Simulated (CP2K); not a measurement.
Settings test, CP2K on B2SbN

Simulated with CP2K 2026.2. This is a test of settings. The cell was built from a prototype and was relaxed with r2SCAN in plane waves (unnamed code). It may be hypothetical. All runs are without spin polarisation.

The symmetry is P-4m2 (No. 115, tetragonal); conventional cell a = 3.156 Å, c = 4.602 Å, 11.46 Å³ an atom. N has 4 B at 1.78 Å; B has 2 N at 1.78 Å and 2 Sb at 2.17 Å; Sb has 4 B at 2.17 Å and 4 Sb at 3.16 Å.

The base run uses PBE in the SZV-MOLOPT-SR basis.

```
&GLOBAL
 PROJECT run
 RUN_TYPE ENERGY_FORCE
 PRINT_LEVEL LOW
&END GLOBAL
&FORCE_EVAL
 METHOD QS
 STRESS_TENSOR ANALYTICAL
 &DFT
  BASIS_SET_FILE_NAME BASIS_MOLOPT
  POTENTIAL_FILE_NAME GTH_POTENTIALS
  &QS
   EXTRAPOLATION USE_GUESS
  &END QS
  &MGRID
   CUTOFF 500
   REL_CUTOFF 50
  &END MGRID
  &XC
   &XC_FUNCTIONAL PBE
   &END XC_FUNCTIONAL
  &END XC
  &KPOINTS
   SCHEME MONKHORST-PACK 5 5 5
   SYMMETRY F
   FULL_GRID F
  &END KPOINTS
  &SCF
   ADDED_MOS 10
   EPS_SCF 1e-6
   MAX_SCF 80
   &DIAGONALIZATION
   &END DIAGONALIZATION
   &MIXING
    METHOD BROYDEN_MIXING
    ALPHA 0.3
   &END MIXING
   &SMEAR
    METHOD FERMI_DIRAC
    ELECTRONIC_TEMPERATURE [K] 232
   &END SMEAR
   &PRINT
    &ITERATION_INFO
    &END ITERATION_INFO
   &END PRINT
  &END SCF
  &PRINT
   &BAND_STRUCTURE
    FILE_NAME bands.bs
    ADDED_MOS 6
    &KPOINT_SET
     UNITS B_VECTOR
     SPECIAL_POINT 0.00000000 0.00000000 0.00000000
     NPOINTS 0
    &END KPOINT_SET
    &KPOINT_SET
     UNITS B_VECTOR
     SPECIAL_POINT 0.00000000 0.50000000 0.00000000
     NPOINTS 0
    &END KPOINT_SET
    &KPOINT_SET
     UNITS B_VECTOR
     SPECIAL_POINT 0.50000000 0.50000000 0.00000000
     NPOINTS 0
    &END KPOINT_SET
    &KPOINT_SET
     UNITS B_VECTOR
     SPECIAL_POINT 0.00000000 0.00000000 0.50000000
     NPOINTS 0
    &END KPOINT_SET
    &KPOINT_SET
     UNITS B_VECTOR
     SPECIAL_POINT 0.00000000 0.50000000 0.50000000
     NPOINTS 0
    &END KPOINT_SET
    &KPOINT_SET
     UNITS B_VECTOR
     SPECIAL_POINT 0.50000000 0.50000000 0.50000000
     NPOINTS 0
    &END KPOINT_SET
    &KPOINT_SET
     UNITS B_VECTOR
     SPECIAL_POINT 0.00000000 0.00000000 0.25000000
     NPOINTS 0
    &END KPOINT_SET
   &END BAND_STRUCTURE
  &END PRINT
 &END DFT
 &SUBSYS
  &CELL
   A 3.15631406 0.00000000 0.00000000
   B 0.00000000 3.15631406 0.00000000
   C 0.00000000 0.00000000 4.60164320
  &END CELL
  &COORD
   SCALED
   N 0.00000000 0.00000000 -0.00000000
   B 0.00000000 0.50000000 0.82265862
   Sb 0.50000000 0.50000000 0.50000000
   B 0.50000000 0.00000000 0.17734138
  &END COORD
  &KIND N
   BASIS_SET SZV-MOLOPT-SR-GTH
   POTENTIAL GTH-PBE
  &END KIND
  &KIND B
   BASIS_SET SZV-MOLOPT-SR-GTH
   POTENTIAL GTH-PBE
  &END KIND
  &KIND Sb
   BASIS_SET SZV-MOLOPT-SR-GTH
   POTENTIAL GTH-PBE
  &END KIND
 &END SUBSYS
 &PRINT
  &STRESS_TENSOR
  &END STRESS_TENSOR
  &FORCES
  &END FORCES
 &END PRINT
&END FORCE_EVAL
```

Command: `cp2k.psmp -i run.inp`. It took 4.7 s on 2 threads of Arm Neoverse V1, with other jobs on the host, peak memory 0.22 GiB.

It converged with a gap of 0.70 eV and a pressure of 7.73 GPa (positive in compression). Pressures on CP2K's grid carry noise of some tenths of a GPa.

Each further run moved one setting: KPOINTS (Monkhorst-Pack mesh); CUTOFF (density grid cutoff in Ry); XC_FUNCTIONAL (functional, with the PBE potentials kept); EPS_SCF (SCF threshold); REL_CUTOFF (grid cutoff relative to the Gaussians, in Ry). Changes are from the base run, which isn't itself converged in every setting; energies of another Hamiltonian, functional, basis or charge aren't compared, and those at a high electronic temperature are mostly its entropy term. CP2K's gap is over the listed points.

| setting | how it ended | gap change (eV) | energy change (meV/atom) | pressure change (GPa) | time (s) |
| --- | --- | --- | --- | --- | --- |
| KPOINTS = 7x7x7 | converged | -0.01 | -3.9 | -0.04 | 7.4 |
| CUTOFF = 200 | converged | 0.00 | -1.7 | 0.01 | 3.9 |
| XC_FUNCTIONAL = PADE | converged | -0.10 | – | -2.89 | 3.8 |
| EPS_SCF = 1e-4 | converged | 0.00 | 0.0 | 0.00 | 3.5 |
| CUTOFF = 1000 | converged | 0.00 | 0.1 | -0.01 | 6.9 |
| REL_CUTOFF = 10 (poor on purpose) | converged | -0.17 | 178.8 | -6.98 | 3.3 |

EPS_SCF = 1e-4 changes nothing that matters here. CUTOFF = 1000 changes nothing that matters here.

Spin-orbit coupling is left out, which matters wherever the heavy atoms make up the band edges.
